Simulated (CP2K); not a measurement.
**GeSiH6O (SMILES [OH][GeH2][SiH3]): PBE/DZVP-MOLOPT-SR-GTH (core potential)**

Aim: the energy change on altering one bond length of GeSiH6O at PBE/DZVP-MOLOPT-SR-GTH (core potential), from 2 runs. 

The calculation is run with CP2K 2026.2.

1 further run of the same task is left out (set aside as unsound or not needed).

**1. The structure to begin with**

GeSiH6O has 9 atoms, charge 0, and is taken as a singlet. SMILES: `[OH][GeH2][SiH3]`. The shape is that of a PBE0-D4/def2-TZVP optimisation. This is one conformer, not always the lowest.

Bond lengths: O1–Ge2 1.791 Å, Ge2–Si3 2.389 Å, O1–H4 0.960 Å, Ge2–H5 1.546 Å, Ge2–H6 1.536 Å, Si3–H7 1.488 Å, Si3–H8 1.488 Å, Si3–H9 1.486 Å. Some angles: O1–Ge2–Si3 109.9°, O1–Ge2–H5 109.2°, O1–Ge2–H6 103.6°, Si3–Ge2–H5 111.3°, Si3–Ge2–H6 113.0°, Ge2–O1–H4 112.4°, Ge2–Si3–H7 110.2°, Ge2–Si3–H8 109.3°, Ge2–Si3–H9 110.4°, H5–Ge2–H6 109.6°.

**2. A single-point energy at PBE/DZVP-MOLOPT-SR-GTH (core potential)**

Contents of gas.inp:

```
&GLOBAL
  PROJECT gas
  RUN_TYPE ENERGY
  PRINT_LEVEL MEDIUM
&END

&FORCE_EVAL
  METHOD QS
  &DFT
    BASIS_SET_FILE_NAME BASIS_MOLOPT
    POTENTIAL_FILE_NAME GTH_POTENTIALS
    &QS
      METHOD GPW
      EPS_DEFAULT 1.0E-10
    &END
    # real-space grids
    &MGRID
      CUTOFF 400
      REL_CUTOFF 50
      NGRIDS 4
    &END
    # no periodic images
    &POISSON
      PERIODIC NONE
      POISSON_SOLVER MULTIPOLE
    &END
    # self-consistent field
    &SCF
      SCF_GUESS ATOMIC
      EPS_SCF 1.0E-06
      MAX_SCF 30
      &OT
        MINIMIZER CG
        PRECONDITIONER FULL_ALL
      &END
      &OUTER_SCF
        EPS_SCF 1.0E-06
        MAX_SCF 10
      &END
    &END
    &XC
      &XC_FUNCTIONAL PBE
      &END
    &END
    # extra output
    &PRINT
      &MOMENTS
        PERIODIC F
        REFERENCE COM
        MAX_MOMENT 1
      &END
      &MO_CUBES
        NLUMO 5
        NHOMO -1
        WRITE_CUBE F
      &END
      &HIRSHFELD OFF
      &END
    &END
  &END
  &SUBSYS
    # vacuum box
    &CELL
      ABC 11 11.5 11
      PERIODIC NONE
    &END
    &COORD
      O     -1.665400     1.003200    -0.854800
      Ge     0.086300     0.899600    -0.495500
      Si     0.525800    -1.010700     0.870400
      H     -1.973400     0.267900    -1.389000
      H      0.873700     0.832100    -1.824400
      H      0.388100     2.226700     0.215900
      H      1.986000    -1.132800     1.128400
      H      0.060100    -2.236200     0.166300
      H     -0.192800    -0.896100     2.165800
    &END
    &TOPOLOGY
      &CENTER_COORDINATES
      &END
    &END
    &KIND O
      BASIS_SET DZVP-MOLOPT-SR-GTH-q6
      POTENTIAL GTH-PBE-q6
    &END
    &KIND Ge
      BASIS_SET DZVP-MOLOPT-SR-GTH-q4
      POTENTIAL GTH-PBE-q4
    &END
    &KIND Si
      BASIS_SET DZVP-MOLOPT-SR-GTH-q4
      POTENTIAL GTH-PBE-q4
    &END
    &KIND H
      BASIS_SET DZVP-MOLOPT-SR-GTH-q1
      POTENTIAL GTH-PBE-q1
    &END
  &END
&END
```

Started as:

```
$ OMP_NUM_THREADS=1 cp2k.psmp -i gas.inp -o gas.out
```

Output:

```text
CP2K| version string:                                       CP2K version 2026.2
[...]
 GLOBAL| Method name                                                        CP2K
[...]
 GLOBAL| Run type                                                         ENERGY
[...]
 DFT| Spin restricted Kohn-Sham (RKS) calculation                            RKS
 DFT| Multiplicity                                                             1
[...]
 DFT| Charge                                                                   0
[...]
 FUNCTIONAL| PBE:
 QS| Method:                                                                 GPW
[...]
 QS| Density cutoff [a.u.]:                                                200.0
[...]
 QS| Relative density cutoff [a.u.]:                                        25.0
[...]
                             - Atoms:                                          9
[...]
                             - Spherical basis functions:                     69
[...]
 Number of electrons:                                                         20
[...]
     1 OT CG       0.15E+00    1.7     0.16179620       -25.9437949472 -2.59E+01
[...]
    19 OT CG       0.84E-01    1.9     0.00000057       -27.3803476255 -3.39E-11
  *** SCF run converged in    19 steps ***
[...]
  Overlap energy of the core charge distribution:               0.00000131429083
  Self energy of the core charge distribution:                -68.60540746106373
  Core Hamiltonian energy:                                     19.01840901700132
  Hartree energy:                                              30.18069696351732
  Exchange-correlation energy:                                 -7.97404745928431
  Total energy:                                               -27.38034762553857
[...]
                     Mulliken Population Analysis
 #  Atom  Element  Kind  Atomic population                           Net charge
       1     O        1          6.514326                             -0.514326
       2     Ge       2          3.677373                              0.322627
       3     Si       3          4.269497                             -0.269497
       4     H        4          0.869825                              0.130175
       5     H        4          0.930980                              0.069020
       6     H        4          0.924169                              0.075831
       7     H        4          0.939198                              0.060802
       8     H        4          0.938464                              0.061536
       9     H        4          0.936167                              0.063833
 # Total charge                             20.000000                 -0.000000
[...]
  Dipole moment [Debye]
    X=  0.1099474E+01 Y= -0.9174417E+00 Z= -0.4661788E+00  Total=      1.5059435
[...]
 HOMO - LUMO gap [eV] :    5.446405
 ENERGY| Total FORCE_EVAL ( QS ) energy [hartree]            -27.380347625538565
[...]
```

Run time: 59 s. Hardware: 1 thread of Arm Neoverse V1, shared host; peak memory 1 GiB.

**3. The distorted shape, same level**

Contents of run.inp:

```
&GLOBAL
  PROJECT_NAME run
  RUN_TYPE ENERGY
  PRINT_LEVEL MEDIUM
&END GLOBAL

&FORCE_EVAL
  METHOD QUICKSTEP
  &DFT
    BASIS_SET_FILE_NAME BASIS_MOLOPT
    POTENTIAL_FILE_NAME GTH_POTENTIALS
    CHARGE 0
    MULTIPLICITY 1
    # Quickstep
    &QS
      METHOD GPW
      EPS_DEFAULT 1.0E-10
    &END QS
    &MGRID
      CUTOFF 400
      REL_CUTOFF 50
      NGRIDS 4
    &END MGRID
    # no periodic images
    &POISSON
      PERIODIC NONE
      POISSON_SOLVER MULTIPOLE
    &END POISSON
    # self-consistent field
    &SCF
      SCF_GUESS ATOMIC
      EPS_SCF 1.0E-06
      MAX_SCF 40
      &OT ON
        MINIMIZER DIIS
        PRECONDITIONER FULL_ALL
      &END OT
      &OUTER_SCF
        EPS_SCF 1.0E-06
        MAX_SCF 10
      &END OUTER_SCF
    &END SCF
    # exchange and correlation
    &XC
      &XC_FUNCTIONAL PBE
      &END XC_FUNCTIONAL
    &END XC
    # extra output
    &PRINT
      &MOMENTS
        PERIODIC F
        REFERENCE COM
        MAX_MOMENT 1
      &END MOMENTS
      &MO_CUBES
        NLUMO 1
        NHOMO -1
        WRITE_CUBE F
      &END MO_CUBES
      &HIRSHFELD OFF
      &END HIRSHFELD
    &END PRINT
  &END DFT
  &SUBSYS
    # box in angstrom
    &CELL
      ABC [angstrom] 11.3 11.5 11.2
      PERIODIC NONE
    &END CELL
    &COORD
      O     -1.295799     1.885562    -0.213759
      Ge     0.455901     1.781962     0.145541
      Si     0.895401    -0.128338     1.511441
      H     -1.973400     0.267900    -1.389000
      H      1.243301     1.714462    -1.183359
      H      0.757701     3.109062     0.856941
      H      2.355601    -0.250438     1.769441
      H      0.429701    -1.353838     0.807341
      H      0.176801    -0.013738     2.806841
    &END COORD
    &TOPOLOGY
      &CENTER_COORDINATES
      &END CENTER_COORDINATES
    &END TOPOLOGY
    &KIND O
      BASIS_SET DZVP-MOLOPT-SR-GTH-q6
      POTENTIAL GTH-PBE-q6
    &END KIND
    &KIND Ge
      BASIS_SET DZVP-MOLOPT-SR-GTH-q4
      POTENTIAL GTH-PBE-q4
    &END KIND
    &KIND Si
      BASIS_SET DZVP-MOLOPT-SR-GTH-q4
      POTENTIAL GTH-PBE-q4
    &END KIND
    &KIND H
      BASIS_SET DZVP-MOLOPT-SR-GTH-q1
      POTENTIAL GTH-PBE-q1
    &END KIND
  &END SUBSYS
&END FORCE_EVAL
```

Started as:

```
$ OMP_NUM_THREADS=1 cp2k.psmp -i run.inp > run.out 2>&1
```

Output (excerpt; [...] marks lines left out):

```text
CP2K| version string:                                       CP2K version 2026.2
[...]
 GLOBAL| Method name                                                        CP2K
[...]
 GLOBAL| Run type                                                         ENERGY
[...]
 DFT| Spin restricted Kohn-Sham (RKS) calculation                            RKS
 DFT| Multiplicity                                                             1
[...]
 DFT| Charge                                                                   0
[...]
 FUNCTIONAL| PBE:
 QS| Method:                                                                 GPW
[...]
 QS| Density cutoff [a.u.]:                                                200.0
[...]
 QS| Relative density cutoff [a.u.]:                                        25.0
[...]
                             - Atoms:                                          9
[...]
                             - Spherical basis functions:                     69
[...]
 Number of electrons:                                                         20
[...]
     1 OT DIIS     0.15E+00    1.7     0.17108857       -26.0146357952 -2.60E+01
[...]
     4 OT DIIS     0.15E+00    1.9     0.00000014       -27.1823232035 -2.10E-11
  *** SCF run converged in     4 steps ***
[...]
  Overlap energy of the core charge distribution:               0.00000128299793
  Self energy of the core charge distribution:                -68.60540746106373
  Core Hamiltonian energy:                                     18.62237249189705
  Hartree energy:                                              30.59189470199685
  Exchange-correlation energy:                                 -7.79118421935826
  Total energy:                                               -27.18232320353017
[...]
                     Mulliken Population Analysis
 #  Atom  Element  Kind  Atomic population                           Net charge
       1     O        1          6.627835                             -0.627835
       2     Ge       2          3.702969                              0.297031
       3     Si       3          4.284068                             -0.284068
       4     H        4          0.708901                              0.291099
[...]
  Dipole moment [Debye]
    X=  0.4935120E+00 Y= -0.1516594E+01 Z= -0.1159169E+01  Total=      1.9716197
[...]
 HOMO - LUMO gap [eV] :    0.789333
 ENERGY| Total FORCE_EVAL ( QS ) energy [hartree]            -27.182323203530171
[...]
```

Wall time 85 s (1 thread of Arm Neoverse V1, shared host); peak memory 1 GiB.

**4. Results**

Level: PBE/DZVP-MOLOPT-SR-GTH (core potential).

```
                                                         quantity         value
                                        first shape: total energy  -27.38035 Eh
                                       first shape: dipole moment        1.51 D
                                         first shape: HOMO energy      -6.27 eV
                                         first shape: LUMO energy      -0.83 eV
                                       first shape: HOMO–LUMO gap       5.45 eV
                                    distorted shape: total energy  -27.18232 Eh
                                   distorted shape: dipole moment        1.97 D
                                     distorted shape: HOMO energy      -5.67 eV
                                     distorted shape: LUMO energy      -4.88 eV
                                   distorted shape: HOMO–LUMO gap       0.79 eV
energy change with the O1–H4 bond stretched from 0.960 to 2.111 Å      5.389 eV
```

One bond (distorted shape) is far stretched, which a spin-restricted single reference describes badly; a broken-symmetry solution may lie lower. With the O1–H4 bond stretched from 0.960 to 2.111 Å the energy rises by 5.39 eV (520 kJ/mol). The first shape isn't relaxed at this level, so the change isn't measured from a minimum. A restricted reference can't describe the breaking bond well at this length.
